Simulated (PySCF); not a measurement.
# C2H2BCl2 (SMILES [H]/[C]=C\B(Cl)Cl): UMP2/def2-SVP

What is the vertical doublet–quartet gap of C2H2BCl2 at UMP2/def2-SVP? Input form: a Python script.

Program for the calculation: PySCF 2.14.0.

8 further runs of the same task are left out: 6 that didn't finish, 2 set aside as unsound or not needed.

### Step 1. Starting point

The species is C2H2BCl2 (7 atoms), meant as a doublet with charge 0. As SMILES, `[H]/[C]=C\B(Cl)Cl`. The coordinates come from a GFN2-xTB relaxation.

Bond lengths: C1–C2 1.302 Å, C2–B3 1.570 Å, B3–Cl4 1.718 Å, B3–Cl5 1.716 Å, C1–H6 1.068 Å, C2–H7 1.087 Å. Angles: C1–C2–B3 126.3°, C2–B3–Cl4 119.6°, C2–B3–Cl5 121.2°, Cl4–B3–Cl5 119.2°, C1–C2–H7 118.6°, B3–C2–H7 115.1°, C2–C1–H6 136.5°.

### Step 2. A single-point energy at UMP2/def2-SVP

input.py reads:

```python
# [CH]=CB(Cl)Cl
from pyscf import gto, mp

system = gto.M(
    atom='''
C    0.469540   0.035260   1.535910
C    0.298370  -0.537840   0.379440
B   -0.323810   0.123010  -0.901160
Cl  -0.469500  -0.796000  -2.345600
Cl  -0.863020   1.751730  -0.888820
H    0.281070   0.996890   1.959370
H    0.607350  -1.573050   0.260860
''',
    basis='def2-svp',
    spin=1,
    verbose=3,
    max_memory=40,
)

mf = system.UHF()
mf.direct_scf_tol = 1e-08
mf.conv_tol = 1e-08
mf.max_cycle = 60
mf.kernel()

pt = mp.MP2(mf, frozen=13).run()
e_tot = pt.e_tot
print(f'total energy: {e_tot:.8f} hartree')
```

The run is started by

```console
$ OMP_NUM_THREADS=1 python input.py
```

The program printed:

```text
converged SCF energy = -1020.23341926841  <S^2> = 0.95370601  2S+1 = 2.1942707
E(UMP2) = -1020.7979011679  E_corr = -0.56448189948309
E(SCS-UMP2) = -1020.78091476441  E_corr = -0.5474954959945
total energy: -1020.79790117 hartree
```

Run time: 11 s. Hardware: 1 thread of Arm Neoverse V1, shared host; peak memory 0.19 GiB.

### Step 3. The quartet, same level

run.py reads:

```python
from pyscf import gto, scf, mp

mol = gto.M(
    atom='''
C        0.469540       0.035260       1.535910
C        0.298370      -0.537840       0.379440
B       -0.323810       0.123010      -0.901160
Cl      -0.469500      -0.796000      -2.345600
Cl      -0.863020       1.751730      -0.888820
H        0.281070       0.996890       1.959370
H        0.607350      -1.573050       0.260860
''',
    spin=3,
    charge=0,
    basis='def2-svp',
    verbose=4,
    max_memory=40,
)

mf = scf.UHF(mol)
mf.direct_scf_tol = 1e-08
mf.conv_tol = 1e-08
mf.max_cycle = 60
mf.kernel()

pt = mp.MP2(mf, frozen=13).run()
energy = pt.e_tot
print(f'total energy: {energy:.8f} hartree')
```

The run is started by

```console
$ OMP_NUM_THREADS=1 python run.py
```

The program printed:

```text
PySCF version 2.14.0

[INPUT] num. atoms = 7
[INPUT] num. electrons = 53
[INPUT] charge = 0
[INPUT] spin (= nelec alpha-beta = 2S) = 3
[INPUT] symmetry False subgroup None
[INPUT] Mole.unit = angstrom
[INPUT] Symbol           X                Y                Z      unit          X                Y                Z       unit  Magmom
[INPUT]  1 C      0.469540000000   0.035260000000   1.535910000000 AA    0.887302004528   0.066631743152   2.902449251981 Bohr   0.0
[INPUT]  2 C      0.298370000000  -0.537840000000   0.379440000000 AA    0.563837583786  -1.016370298836   0.717037680705 Bohr   0.0
[INPUT]  3 B     -0.323810000000   0.123010000000  -0.901160000000 AA   -0.611912216395   0.232455210583  -1.702945594413 Bohr   0.0
[INPUT]  4 Cl    -0.469500000000  -0.796000000000  -2.345600000000 AA   -0.887226415483  -1.504221995154  -4.432541597780 Bohr   0.0
[INPUT]  5 Cl    -0.863020000000   1.751730000000  -0.888820000000 AA   -1.630871440022   3.310289944184  -1.679626374036 Bohr   0.0
[INPUT]  6 H      0.281070000000   0.996890000000   1.959370000000 AA    0.531145321832   1.883849076318   3.702672676689 Bohr   0.0
[INPUT]  7 H      0.607350000000  -1.573050000000   0.260860000000 AA    1.147725161755  -2.972633680247   0.492953956854 Bohr   0.0

nuclear repulsion = 223.901403284986
number of shells = 40
number of NR pGTOs = 158
number of NR cGTOs = 88
basis = def2-svp
ecp = {}

******** <class 'pyscf.scf.uhf.UHF'> ********
method = UHF
initial guess = minao
damping factor = 0
level_shift factor = 0
DIIS = <class 'pyscf.scf.diis.CDIIS'>
diis_start_cycle = 1
diis_space = 8
diis_damp = 0
SCF conv_tol = 1e-08
SCF conv_tol_grad = None
SCF max_cycles = 60
direct_scf = True
direct_scf_tol = 1e-08
number electrons alpha = 28  beta = 25
Set gradient conv threshold to 0.0001
init E= -1021.05187476685
[... the frontier-level lines of each cycle are left out ...]


cycle= 1 E= -1019.99126886272  delta_E= 1.06  |g|= 0.364  |ddm|= 2.13
cycle= 2 E= -1020.09335706996  delta_E= -0.102  |g|= 0.167  |ddm|= 0.669
cycle= 3 E= -1020.1139622772  delta_E= -0.0206  |g|= 0.0583  |ddm|= 0.247
cycle= 4 E= -1020.12015552222  delta_E= -0.00619  |g|= 0.0242  |ddm|= 0.162
cycle= 5 E= -1020.12168466624  delta_E= -0.00153  |g|= 0.0151  |ddm|= 0.082
cycle= 6 E= -1020.12229335069  delta_E= -0.000609  |g|= 0.00699  |ddm|= 0.0577
cycle= 7 E= -1020.12247633478  delta_E= -0.000183  |g|= 0.00337  |ddm|= 0.037
cycle= 8 E= -1020.12251339404  delta_E= -3.71e-05  |g|= 0.00116  |ddm|= 0.0181
cycle= 9 E= -1020.12251755537  delta_E= -4.16e-06  |g|= 0.00036  |ddm|= 0.00632
cycle= 10 E= -1020.1225179521  delta_E= -3.97e-07  |g|= 0.000117  |ddm|= 0.00169
cycle= 11 E= -1020.12251814914  delta_E= -1.97e-07  |g|= 4.68e-05  |ddm|= 0.000349
cycle= 12 E= -1020.12251832762  delta_E= -1.78e-07  |g|= 1.48e-05  |ddm|= 0.000163
cycle= 13 E= -1020.12251802515  delta_E= 3.02e-07  |g|= 4.86e-06  |ddm|= 5.22e-05
cycle= 14 E= -1020.12251804699  delta_E= -2.18e-08  |g|= 2.47e-06  |ddm|= 2.26e-05
cycle= 15 E= -1020.12251805269  delta_E= -5.7e-09  |g|= 3.3e-06  |ddm|= 1.1e-05
Extra cycle  E= -1020.12251804784  delta_E= 4.85e-09  |g|= 4.43e-06  |ddm|= 2.13e-05
converged SCF energy = -1020.12251804784  <S^2> = 3.7670164  2S+1 = 4.0084992

******** <class 'pyscf.mp.ump2.UMP2'> ********
nocc = (np.int64(15), np.int64(12)), nmo = (75, 75)
frozen orbitals 13
E(UMP2) = -1020.65719822103  E_corr = -0.534680173191276
E(SCS-UMP2) = -1020.63915336624  E_corr = -0.516635318399761
E_corr(same-spin) = -0.144208718572812
E_corr(oppo-spin) = -0.390471454618464
total energy: -1020.65719822 hartree
```

Wall time 9.9 s (1 thread of Arm Neoverse V1, shared host); peak memory 0.19 GiB.

### Step 4. Outcome

Level: UMP2/def2-SVP, 13 core orbitals frozen.

| quantity | value |
| --- | --- |
| doublet: total energy | -1020.79790 Eh |
| doublet: dipole moment (Hartree–Fock density) | 1.07 D |
| doublet: HOMO energy (Hartree–Fock orbitals) (highest over α and β) | -11.05 eV |
| doublet: LUMO energy (Hartree–Fock orbitals) (lowest over α and β) | 1.62 eV |
| doublet: correlation energy (13 core orbitals frozen) | -564.5 mEh |
| doublet: ⟨S²⟩ of the reference determinant | 0.954 |
| quartet: total energy | -1020.65720 Eh |
| quartet: dipole moment (Hartree–Fock density) | 1.69 D |
| quartet: HOMO energy (Hartree–Fock orbitals) (highest over α and β) | -7.65 eV |
| quartet: LUMO energy (Hartree–Fock orbitals) (lowest over α and β) | -0.35 eV |
| quartet: correlation energy (13 core orbitals frozen) | -534.7 mEh |
| quartet: ⟨S²⟩ of the reference determinant | 3.767 |
| vertical energy of the quartet above the doublet | 3.829 eV |

**Reading.** At this shape the quartet lies 3.83 eV (369 kJ/mol) above the doublet. ⟨S²⟩ (doublet) is 0.95 where a pure doublet has 0.75: the reference is spin-contaminated.
